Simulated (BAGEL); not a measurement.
# C2H5SSi (SMILES CC([SiH2])=S): ROHF/cc-pVDZ (density fitting with qzvpp-jkfit)

What is the energy change on altering one bond length of C2H5SSi at ROHF/cc-pVDZ (density fitting with qzvpp-jkfit)? 

The results are computed with BAGEL 1.2.2.

4 further runs of the same task are left out: 4 that didn't finish. Runs told in other sessions of the task aren't counted.

## (1) The system as given

C2H5SSi has 9 atoms, charge 0, and is taken as a doublet. SMILES: `CC([SiH2])=S`. The shape is that of a GFN2-xTB optimisation.

Bond lengths: C1–C2 1.499 Å, C2–Si3 1.810 Å, C2–S4 1.686 Å, C1–H5 1.091 Å, C1–H6 1.090 Å, C1–H7 1.089 Å, Si3–H8 1.447 Å, Si3–H9 1.457 Å. Some angles: C1–C2–Si3 124.0°, C1–C2–S4 119.5°, Si3–C2–S4 116.4°, C2–C1–H5 109.9°, C2–C1–H6 109.9°, C2–C1–H7 111.8°, C2–Si3–H8 119.9°, C2–Si3–H9 121.8°, H5–C1–H6 107.1°, H5–C1–H7 108.9°.

## (2) A single-point energy at ROHF/cc-pVDZ (density fitting with qzvpp-jkfit)

Input file input.json:

```json
{ "bagel": [

{
  "title": "molecule",
  "basis": "cc-pvdz.json",
  "df_basis": "qzvpp-jkfit",
  "angstrom": "true",
  "geometry": [
    { "atom": "C", "xyz": [       0.004330,       1.210560,      -0.513680 ] },
    { "atom": "C", "xyz": [      -0.392140,      -0.218610,      -0.298840 ] },
    { "atom": "Si", "xyz": [       0.368050,      -1.306340,       0.931750 ] },
    { "atom": "S", "xyz": [      -1.615490,      -0.892790,      -1.243720 ] },
    { "atom": "H", "xyz": [       0.390390,       1.340510,      -1.525350 ] },
    { "atom": "H", "xyz": [      -0.868850,       1.855960,      -0.418990 ] },
    { "atom": "H", "xyz": [       0.763420,       1.530540,       0.198030 ] },
    { "atom": "H", "xyz": [      -0.076970,      -2.678200,       1.053800 ] },
    { "atom": "H", "xyz": [       1.427260,      -0.841640,       1.817000 ] }
  ]
},

{ "title": "rohf", "nopen": 1 },

{ "title": "print", "file": "orbitals.molden", "orbitals": "true" }

]}
```

The basis set cc-pVDZ is read from a file made from the Basis Set Exchange's data (not shown).

On the command line:

```console
BAGEL_NUM_THREADS=1 BAGEL input.json > input.out
```

Output:

```text
* using 1 threads per process

  ===============================================================
  ===============================================================

  *** Geometry ***

  { "atom" : "C", "xyz" : [      0.008183,      2.287627,     -0.970715 ] },
  { "atom" : "C", "xyz" : [     -0.741037,     -0.413113,     -0.564726 ] },
  { "atom" : "Si", "xyz" : [      0.695514,     -2.468625,      1.760752 ] },
  { "atom" : "S", "xyz" : [     -3.052834,     -1.687129,     -2.350290 ] },
  { "atom" : "H", "xyz" : [      0.737730,      2.533197,     -2.882494 ] },
  { "atom" : "H", "xyz" : [     -1.641889,      3.507256,     -0.791776 ] },
  { "atom" : "H", "xyz" : [      1.442655,      2.892301,      0.374222 ] },
  { "atom" : "H", "xyz" : [     -0.145452,     -5.061065,      1.991393 ] },
  { "atom" : "H", "xyz" : [      2.697131,     -1.590469,      3.433632 ] },

  Number of auxiliary basis functions:      496

  Since a DF basis is specified, we compute 2- and 3-index integrals:
    o Being stored without compression. Storage requirement is 0.031 GB

  Number of basis functions:       89
  Number of electrons      :       47

    * METHOD: MOLECULE                             0.27

  *** Open-shell HF ***

  === Nuclear Repulsion ===
   189.1970795440

      * DIIS with orbital gradients will be used.

  === ROHF iteration (cc-pvdz.json) ===
      0       -764.92797163          0.02182078           0.17
      1       -765.01663437          0.01070855           0.16
      2       -765.02899447          0.00670716           0.16
      3       -765.03563173          0.00133576           0.16
      4       -765.03616276          0.00056375           0.17
      5       -765.03631861          0.00025939           0.17
      6       -765.03644629          0.00023596           0.16
      7       -765.03657345          0.00020839           0.16
      8       -765.03673694          0.00015823           0.16
      9       -765.03683164          0.00006458           0.16
     10       -765.03690630          0.00002576           0.16
     11       -765.03696853          0.00001794           0.15
     12       -765.03694717          0.00000657           0.15
     13       -765.03695272          0.00000190           0.15
     14       -765.03695370          0.00000052           0.16
     15       -765.03695417          0.00000020           0.16
     16       -765.03695431          0.00000005           0.16
     17       -765.03695427          0.00000002           0.16
     18       -765.03695426          0.00000001           0.16
     19       -765.03695425          0.00000001           0.16
    * SCF iteration converged.

    * S^2 (ROHF) is 0.7500

    * Permanent dipole moment:
           (   -0.985177,    -0.337190,    -0.841583) a.u.

    * METHOD: ROHF                                 3.40

    * METHOD: PRINT                                0.02

  ===============================================================
```

Run time: 3.9 s. Hardware: 1 thread of Arm Neoverse V1, shared host; peak memory 0.13 GiB.

## (3) The distorted shape at the same level

Input file calc.json:

```json
{ "bagel": [

{
  "title": "molecule",
  "basis": "cc-pvdz.json",
  "df_basis": "qzvpp-jkfit",
  "angstrom": true,
  "geometry": [
    { "atom": "C", "xyz": [    0.371332,    1.412813,   -0.230218 ] },
    { "atom": "C", "xyz": [   -0.025138,   -0.016357,   -0.015378 ] },
    { "atom": "Si", "xyz": [    0.735052,   -1.104087,    1.215212 ] },
    { "atom": "S", "xyz": [   -1.615490,   -0.892790,   -1.243720 ] },
    { "atom": "H", "xyz": [    0.757392,    1.542763,   -1.241888 ] },
    { "atom": "H", "xyz": [   -0.501848,    2.058213,   -0.135528 ] },
    { "atom": "H", "xyz": [    1.130422,    1.732793,    0.481492 ] },
    { "atom": "H", "xyz": [    0.290032,   -2.475947,    1.337262 ] },
    { "atom": "H", "xyz": [    1.794262,   -0.639387,    2.100462 ] }
  ]
},
{ "title": "rohf", "nopen": 1 },
{ "title": "print", "file": "orbitals.molden", "orbitals": true }

]}
```

The basis set cc-pVDZ is read from a file made from the Basis Set Exchange's data (not shown).

On the command line:

```console
BAGEL_NUM_THREADS=1 BAGEL calc.json > calc.out
```

Output:

```text
* using 1 threads per process

  ===============================================================
  ===============================================================

  *** Geometry ***

  { "atom" : "C", "xyz" : [      0.701716,      2.669830,     -0.435049 ] },
  { "atom" : "C", "xyz" : [     -0.047504,     -0.030910,     -0.029060 ] },
  { "atom" : "Si", "xyz" : [      1.389047,     -2.086422,      2.296418 ] },
  { "atom" : "S", "xyz" : [     -3.052834,     -1.687129,     -2.350290 ] },
  { "atom" : "H", "xyz" : [      1.431263,      2.915400,     -2.346828 ] },
  { "atom" : "H", "xyz" : [     -0.948355,      3.889459,     -0.256111 ] },
  { "atom" : "H", "xyz" : [      2.136188,      3.274504,      0.909888 ] },
  { "atom" : "H", "xyz" : [      0.548081,     -4.678862,      2.527059 ] },
  { "atom" : "H", "xyz" : [      3.390664,     -1.208266,      3.969298 ] },

  Number of auxiliary basis functions:      496

  Since a DF basis is specified, we compute 2- and 3-index integrals:
    o Being stored without compression. Storage requirement is 0.031 GB

  Number of basis functions:       89
  Number of electrons      :       47

    * METHOD: MOLECULE                             0.27

  *** Open-shell HF ***

  === Nuclear Repulsion ===
   173.2343147874

      * DIIS with orbital gradients will be used.

  === ROHF iteration (cc-pvdz.json) ===
      0       -764.85507408          0.02051374           0.16
      1       -764.94468223          0.00867498           0.16
      2       -764.95840672          0.00568926           0.16
      3       -764.96485396          0.00202304           0.15
      4       -764.96896228          0.00175557           0.15
      5       -764.97177851          0.00135233           0.15
      6       -764.97576526          0.00080244           0.15
      7       -764.97659729          0.00037498           0.15
      8       -764.97657380          0.00006641           0.15
      9       -764.97663359          0.00003806           0.15
     10       -764.97663660          0.00002164           0.15
     11       -764.97663026          0.00000499           0.15
     12       -764.97663225          0.00000222           0.15
     13       -764.97663238          0.00000115           0.15
     14       -764.97663244          0.00000057           0.15
     15       -764.97663246          0.00000036           0.15
     16       -764.97663242          0.00000033           0.15
     17       -764.97663241          0.00000030           0.15
     18       -764.97663241          0.00000027           0.15
     19       -764.97663241          0.00000025           0.15
     20       -764.97663242          0.00000024           0.15
     21       -764.97663242          0.00000017           0.14
     22       -764.97663242          0.00000009           0.15
     23       -764.97663242          0.00000005           0.15
     24       -764.97663242          0.00000003           0.15
     25       -764.97663242          0.00000002           0.15
     26       -764.97663242          0.00000001           0.15
     27       -764.97663242          0.00000001           0.15
    * SCF iteration converged.

    * S^2 (ROHF) is 0.7500

    * Permanent dipole moment:
           (   -0.850373,    -0.127168,    -0.799800) a.u.

    * METHOD: ROHF                                 4.43

    * METHOD: PRINT                                0.02

  ===============================================================
```

Run time: 5.1 s. Hardware: 1 thread of Arm Neoverse V1, shared host; peak memory 0.13 GiB.

## (4) Summary of results

At ROHF/cc-pVDZ (density fitting with qzvpp-jkfit):

```
                                                         quantity          value
                                        first shape: total energy  -765.03695 Eh
                                       first shape: dipole moment         3.40 D
                                                first shape: ⟨S²⟩          0.750
                                    distorted shape: total energy  -764.97663 Eh
                                   distorted shape: dipole moment         2.98 D
                                            distorted shape: ⟨S²⟩          0.750
energy change with the C2–S4 bond stretched from 1.686 to 2.192 Å       1.641 eV
```

With the C2–S4 bond stretched from 1.686 to 2.192 Å the energy rises by 1.64 eV (38 kcal/mol). The first shape isn't relaxed at this level, so the change isn't measured from a minimum.
